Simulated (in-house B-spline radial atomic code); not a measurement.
# Rg¹⁹⁺: excited configurations in jj coupling

How much energy does it take to promote electrons of Rg¹⁹⁺ to other shells? Each configuration is solved by itself and compared with the reference.

Method: Dirac-Hartree-Fock, average of configuration, Fermi nucleus, basis-set limit. Code: in-house B-spline radial atomic code version 1.

**1. Starting point**

- element: roentgenium (Z = 111)
- charge: +19
- electrons: 92
- configuration: 1s2 2s2 2p6 3s2 3p6 3d10 4s2 4p6 4d10 4f14 5s2 5p6 5d10 5f-6 6s2 6p6
- Hamiltonian: Dirac-Coulomb
- nucleus: Fermi, rms radius 6.052 fm

In configurations, a minus sign after the shell means j = l − 1/2 and a plus sign j = l + 1/2; the count of electrons follows.

The configuration is taken from the isoelectronic series, and need not be the lowest at this charge.

Input settings:

```ini
Z = 111
electrons = 92.0
configuration = 1s2 2s2 2p6 3s2 3p6 3d10 4s2 4p6 4d10 4f14 5s2 5p6 5d10 5f-6 6s2 6p6
hamiltonian = dirac
method = hf
spin_polarised = False
nucleus = fermi
rms_radius = 6.0522139476378785
mass_number = 282
atomic_mass = 282.169343
speed_of_light = 137.035999084
```

This reference run was done before. Its total energy is -46041.226526 hartree, and its levels are (the highest eight at most):

| orbital | occupation | energy (eV) | <r> (bohr) |
| --- | --- | --- | --- |
| 5p1/2 | 2 | -1104.85 | 0.4671 |
| 5p3/2 | 4 | -889.02 | 0.5417 |
| 5d3/2 | 4 | -728.34 | 0.5684 |
| 5d5/2 | 6 | -682.84 | 0.5895 |
| 6s1/2 | 2 | -521.04 | 0.8625 |
| 5f5/2 | 6 | -491.98 | 0.6421 |
| 6p1/2 | 2 | -472.26 | 0.8915 |
| 6p3/2 | 4 | -404.77 | 1.021 |

**2. Configuration 1s2 2s2 2p6 3s2 3p6 3d10 4s2 4p6 4d10 4f14 5s2 5p6 5d10 5f-5 5f+1 6s2 6p-2 6p+3 6f+1**

Input settings:

```ini
Z = 111
electrons = 92.0
configuration = 1s2 2s2 2p6 3s2 3p6 3d10 4s2 4p6 4d10 4f14 5s2 5p6 5d10 5f-5 5f+1 6s2 6p-2 6p+3 6f+1
hamiltonian = dirac
method = hf
spin_polarised = False
nucleus = fermi
rms_radius = 6.0522139476378785
mass_number = 282
atomic_mass = 282.169343
speed_of_light = 137.035999084
```

Results of the run (chosen fields of its result record, rounded):

```text
{
  "status": "converged",
  "iterations": 16,
  "energy [hartree]": {"total": -46035.2350628, "kinetic": 65028.9329528, "nuclear": -125357.669195, "coulomb": 14935.6968304, "exact_exchange": -642.195650856},
  "breit [hartree]": {"gaunt": 85.61966, "retardation": -8.686144, "frequency_dependence": -2.454253},
  "qed [hartree]": {"uehling": -28.97576, "wichmann_kroll": 1.821676},
  "recoil [hartree]": 0.04384557,
  "orbitals [hartree, bohr; first row names the columns]": [
    ["name", "occ", "eps", "<r>"],
    ["1s1/2", 2.0, -6917.0636, 0.0099945],
    ["2s1/2", 2.0, -1420.8184, 0.040985],
    ["2p1/2", 2.0, -1381.7302, 0.031929],
    ["2p3/2", 4.0, -1003.0737, 0.045104],
    ["3s1/2", 2.0, -395.86325, 0.10846],
    ["3p1/2", 2.0, -377.25142, 0.10044],
    ["3p3/2", 4.0, -285.2012, 0.12381],
    ["3d3/2", 4.0, -256.58336, 0.10573],
    ["3d5/2", 6.0, -240.67706, 0.11211],
    ["4s1/2", 2.0, -126.1873, 0.23269],
    ["4p1/2", 2.0, -117.14042, 0.22835],
    ["4p3/2", 4.0, -90.685069, 0.2701],
    ["4d3/2", 4.0, -76.656554, 0.26174],
    ["4d5/2", 6.0, -72.286409, 0.27287],
    ["4f5/2", 6.0, -53.960461, 0.25244],
    ["4f7/2", 8.0, -52.59202, 0.25781],
    ["5s1/2", 2.0, -44.809293, 0.4592],
    ["5p1/2", 2.0, -40.752181, 0.46679],
    ["5p3/2", 4.0, -32.865953, 0.5423],
    ["5d3/2", 4.0, -26.859675, 0.56788],
    ["5d5/2", 6.0, -25.330599, 0.58864],
    ["5f5/2", 5.0, -18.230487, 0.6406],
    ["5f7/2", 1.0, -16.055092, 0.93102],
    ["6s1/2", 2.0, -19.22472, 0.85928],
    ["6p1/2", 2.0, -17.452781, 0.88903],
    ["6p3/2", 3.0, -14.993439, 1.017],
    ["6f7/2", 1.0, -10.99326, 1.0641]
  ],
  "sum_r [bohr^k]": {"-1": 1130.159, "1": 32.18895, "2": 20.48072},
  "energy_minus_base [hartree]": 5.99146355
}
```

It took 1.7 s on 1 thread, shared host.

energy_minus_base is the energy less that of the reference run.

**3. Configuration 1s2 2s2 2p6 3s2 3p6 3d10 4s2 4p6 4d10 4f14 5s2 5p6 5d10 5f-1 5f+4 6s2 6p6 9f+1**

Input settings:

```ini
Z = 111
electrons = 92.0
configuration = 1s2 2s2 2p6 3s2 3p6 3d10 4s2 4p6 4d10 4f14 5s2 5p6 5d10 5f-1 5f+4 6s2 6p6 9f+1
hamiltonian = dirac
method = hf
spin_polarised = False
nucleus = fermi
rms_radius = 6.0522139476378785
mass_number = 282
atomic_mass = 282.169343
speed_of_light = 137.035999084
```

From the record:

```text
{
  "status": "converged",
  "iterations": 9,
  "energy [hartree]": {"total": -46025.3836125, "kinetic": 65020.6000009, "nuclear": -125256.634035, "coulomb": 14851.3421244, "exact_exchange": -640.69170304},
  "breit [hartree]": {"gaunt": 85.6226, "retardation": -8.690612, "frequency_dependence": -2.458856},
  "qed [hartree]": {"uehling": -28.97701, "wichmann_kroll": 1.821765},
  "recoil [hartree]": 0.04385301,
  "orbitals [hartree, bohr; first row names the columns]": [
    ["name", "occ", "eps", "<r>"],
    ["1s1/2", 2.0, -6917.9949, 0.0099945],
    ["2s1/2", 2.0, -1421.8138, 0.040986],
    ["2p1/2", 2.0, -1382.7055, 0.03193],
    ["2p3/2", 4.0, -1004.0807, 0.045105],
    ["3s1/2", 2.0, -396.90481, 0.10846],
    ["3p1/2", 2.0, -378.24794, 0.10043],
    ["3p3/2", 4.0, -286.26353, 0.1238],
    ["3d3/2", 4.0, -257.53537, 0.10571],
    ["3d5/2", 6.0, -241.7687, 0.11211],
    ["4s1/2", 2.0, -127.18232, 0.23262],
    ["4p1/2", 2.0, -118.11176, 0.22831],
    ["4p3/2", 4.0, -91.671067, 0.26999],
    ["4d3/2", 4.0, -77.605876, 0.26152],
    ["4d5/2", 6.0, -73.274764, 0.2728],
    ["4f5/2", 6.0, -54.839493, 0.2524],
    ["4f7/2", 8.0, -53.634144, 0.25752],
    ["5s1/2", 2.0, -45.700003, 0.45818],
    ["5p1/2", 2.0, -41.48608, 0.46505],
    ["5p3/2", 4.0, -33.774316, 0.53976],
    ["5d3/2", 4.0, -27.328243, 0.56497],
    ["5d5/2", 6.0, -26.309667, 0.58586],
    ["5f5/2", 1.0, -18.915094, 0.63515],
    ["5f7/2", 4.0, -18.682786, 0.64502],
    ["6s1/2", 2.0, -19.921745, 0.8539],
    ["6p1/2", 2.0, -18.03251, 0.8836],
    ["6p3/2", 4.0, -15.560045, 1.0059],
    ["9f7/2", 1.0, -3.3785162, 4.1729]
  ],
  "sum_r [bohr^k]": {"-1": 1129.248, "1": 35.28139, "2": 38.43538},
  "energy_minus_base [hartree]": 15.8429138
}
```

It took 1.2 s on 1 thread, shared host.

**4. Configuration 1s2 2s2 2p6 3s2 3p6 3d10 4s2 4p6 4d10 4f14 5s2 5p6 5d-3 5d+6 5f-1 5f+5 6s2 6p6 6f+1**

Input settings:

```ini
Z = 111
electrons = 92.0
configuration = 1s2 2s2 2p6 3s2 3p6 3d10 4s2 4p6 4d10 4f14 5s2 5p6 5d-3 5d+6 5f-1 5f+5 6s2 6p6 6f+1
hamiltonian = dirac
method = hf
spin_polarised = False
nucleus = fermi
rms_radius = 6.0522139476378785
mass_number = 282
atomic_mass = 282.169343
speed_of_light = 137.035999084
```

From the record:

```text
{
  "status": "converged",
  "iterations": 9,
  "energy [hartree]": {"total": -46022.9135354, "kinetic": 65014.9204423, "nuclear": -125283.658153, "coulomb": 14885.5754834, "exact_exchange": -639.751307638},
  "breit [hartree]": {"gaunt": 85.581, "retardation": -8.686189, "frequency_dependence": -2.459035},
  "qed [hartree]": {"uehling": -28.97745, "wichmann_kroll": 1.821791},
  "recoil [hartree]": 0.04385957,
  "orbitals [hartree, bohr; first row names the columns]": [
    ["name", "occ", "eps", "<r>"],
    ["1s1/2", 2.0, -6917.7546, 0.0099945],
    ["2s1/2", 2.0, -1421.5327, 0.040984],
    ["2p1/2", 2.0, -1382.4275, 0.031928],
    ["2p3/2", 4.0, -1003.7974, 0.045103],
    ["3s1/2", 2.0, -396.52682, 0.10845],
    ["3p1/2", 2.0, -377.86791, 0.10042],
    ["3p3/2", 4.0, -285.88643, 0.1238],
    ["3d3/2", 4.0, -257.13745, 0.10571],
    ["3d5/2", 6.0, -241.40878, 0.1121],
    ["4s1/2", 2.0, -126.78511, 0.23263],
    ["4p1/2", 2.0, -117.69616, 0.22835],
    ["4p3/2", 4.0, -91.281554, 0.26998],
    ["4d3/2", 4.0, -77.178769, 0.26185],
    ["4d5/2", 6.0, -72.890774, 0.27281],
    ["4f5/2", 6.0, -54.426824, 0.25238],
    ["4f7/2", 8.0, -53.259408, 0.25749],
    ["5s1/2", 2.0, -45.262627, 0.45797],
    ["5p1/2", 2.0, -40.944426, 0.4645],
    ["5p3/2", 4.0, -33.362895, 0.53962],
    ["5d3/2", 3.0, -26.885693, 0.56448],
    ["5d5/2", 6.0, -25.949043, 0.58554],
    ["5f5/2", 1.0, -18.401965, 0.63609],
    ["5f7/2", 5.0, -18.284046, 0.64418],
    ["6s1/2", 2.0, -19.497759, 0.85517],
    ["6p1/2", 2.0, -17.592766, 0.88583],
    ["6p3/2", 4.0, -15.166527, 1.0093],
    ["6f7/2", 1.0, -9.4613859, 1.3346]
  ],
  "sum_r [bohr^k]": {"-1": 1129.492, "1": 32.53565, "2": 21.0773},
  "energy_minus_base [hartree]": 18.312991
}
```

Wall time 1.2 s (1 thread, shared host).

**5. Run with 1s2 2s2 2p6 3s2 3p6 3d10 4s2 4p6 4d10 4f-5 4f+8 5s2 5p6 5d10 5f+6 6s2 6p6 8f-1**

Input settings:

```ini
Z = 111
electrons = 92.0
configuration = 1s2 2s2 2p6 3s2 3p6 3d10 4s2 4p6 4d10 4f-5 4f+8 5s2 5p6 5d10 5f+6 6s2 6p6 8f-1
hamiltonian = dirac
method = hf
spin_polarised = False
nucleus = fermi
rms_radius = 6.0522139476378785
mass_number = 282
atomic_mass = 282.169343
speed_of_light = 137.035999084
```

From the record:

```text
{
  "status": "converged",
  "iterations": 9,
  "energy [hartree]": {"total": -45990.8301579, "kinetic": 64989.9841423, "nuclear": -125117.645207, "coulomb": 14774.6550474, "exact_exchange": -637.824140397},
  "breit [hartree]": {"gaunt": 85.58542, "retardation": -8.691381, "frequency_dependence": -2.461217},
  "qed [hartree]": {"uehling": -28.98092, "wichmann_kroll": 1.82201},
  "recoil [hartree]": 0.04386768,
  "orbitals [hartree, bohr; first row names the columns]": [
    ["name", "occ", "eps", "<r>"],
    ["1s1/2", 2.0, -6919.2863, 0.0099945],
    ["2s1/2", 2.0, -1423.1829, 0.040987],
    ["2p1/2", 2.0, -1384.0533, 0.031931],
    ["2p3/2", 4.0, -1005.4621, 0.045107],
    ["3s1/2", 2.0, -398.32486, 0.10844],
    ["3p1/2", 2.0, -379.61855, 0.10041],
    ["3p3/2", 4.0, -287.68596, 0.12377],
    ["3d3/2", 4.0, -258.83414, 0.10564],
    ["3d5/2", 6.0, -243.23583, 0.11209],
    ["4s1/2", 2.0, -128.23493, 0.23216],
    ["4p1/2", 2.0, -119.10133, 0.22782],
    ["4p3/2", 4.0, -92.590484, 0.26916],
    ["4d3/2", 4.0, -78.397193, 0.26055],
    ["4d5/2", 6.0, -74.203177, 0.27166],
    ["4f5/2", 5.0, -55.796876, 0.25085],
    ["4f7/2", 8.0, -54.702518, 0.25573],
    ["5s1/2", 2.0, -46.080947, 0.4558],
    ["5p1/2", 2.0, -41.794591, 0.46216],
    ["5p3/2", 4.0, -34.061428, 0.53645],
    ["5d3/2", 4.0, -27.433744, 0.56055],
    ["5d5/2", 6.0, -26.616375, 0.58114],
    ["5f7/2", 6.0, -18.857071, 0.63719],
    ["6s1/2", 2.0, -19.947419, 0.84978],
    ["6p1/2", 2.0, -18.030175, 0.87978],
    ["6p3/2", 4.0, -15.559174, 1.0011],
    ["8f5/2", 1.0, -4.5126332, 3.0604]
  ],
  "sum_r [bohr^k]": {"-1": 1127.996, "1": 34.38085, "2": 29.59822},
  "energy_minus_base [hartree]": 50.3963685
}
```

Run time: 1.1 s. Hardware: 1 thread, shared host.

**6. Energies above the reference**

| net move | configuration | energy above the reference (eV) | largest <r> (bohr) |
| --- | --- | --- | --- |
| 5f5/2, 6p3/2 → 5f7/2, 6f7/2 | 1s2 2s2 2p6 3s2 3p6 3d10 4s2 4p6 4d10 4f14 5s2 5p6 5d10 5f-5 5f+1 6s2 6p-2 6p+3 6f+1 | 163.04 | 1.06 |
| 5×5f5/2 → 4×5f7/2, 9f7/2 | 1s2 2s2 2p6 3s2 3p6 3d10 4s2 4p6 4d10 4f14 5s2 5p6 5d10 5f-1 5f+4 6s2 6p6 9f+1 | 431.11 | 4.17 |
| 5d3/2, 5×5f5/2 → 5×5f7/2, 6f7/2 | 1s2 2s2 2p6 3s2 3p6 3d10 4s2 4p6 4d10 4f14 5s2 5p6 5d-3 5d+6 5f-1 5f+5 6s2 6p6 6f+1 | 498.32 | 1.33 |
| 4f5/2, 6×5f5/2 → 6×5f7/2, 8f5/2 | 1s2 2s2 2p6 3s2 3p6 3d10 4s2 4p6 4d10 4f-5 4f+8 5s2 5p6 5d10 5f+6 6s2 6p6 8f-1 | 1371.36 | 3.06 |

The lowest of them is 5f5/2, 6p3/2 → 5f7/2, 6f7/2 at 163.04 eV and the highest 4f5/2, 6×5f5/2 → 6×5f7/2, 8f5/2 at 1371.36 eV. 3 of them lie more than 2 % above the ionisation threshold that Koopmans' theorem gives (404.77 eV), where such states can decay by emitting an electron. Two partly filled shells share a symmetry and can mix in the average, which may lower the energy, for: 5f5/2, 6p3/2 → 5f7/2, 6f7/2; 5×5f5/2 → 4×5f7/2, 9f7/2; 5d3/2, 5×5f5/2 → 5×5f7/2, 6f7/2; 4f5/2, 6×5f5/2 → 6×5f7/2, 8f5/2. These are averages over configurations, without correlation, not spectroscopic levels.
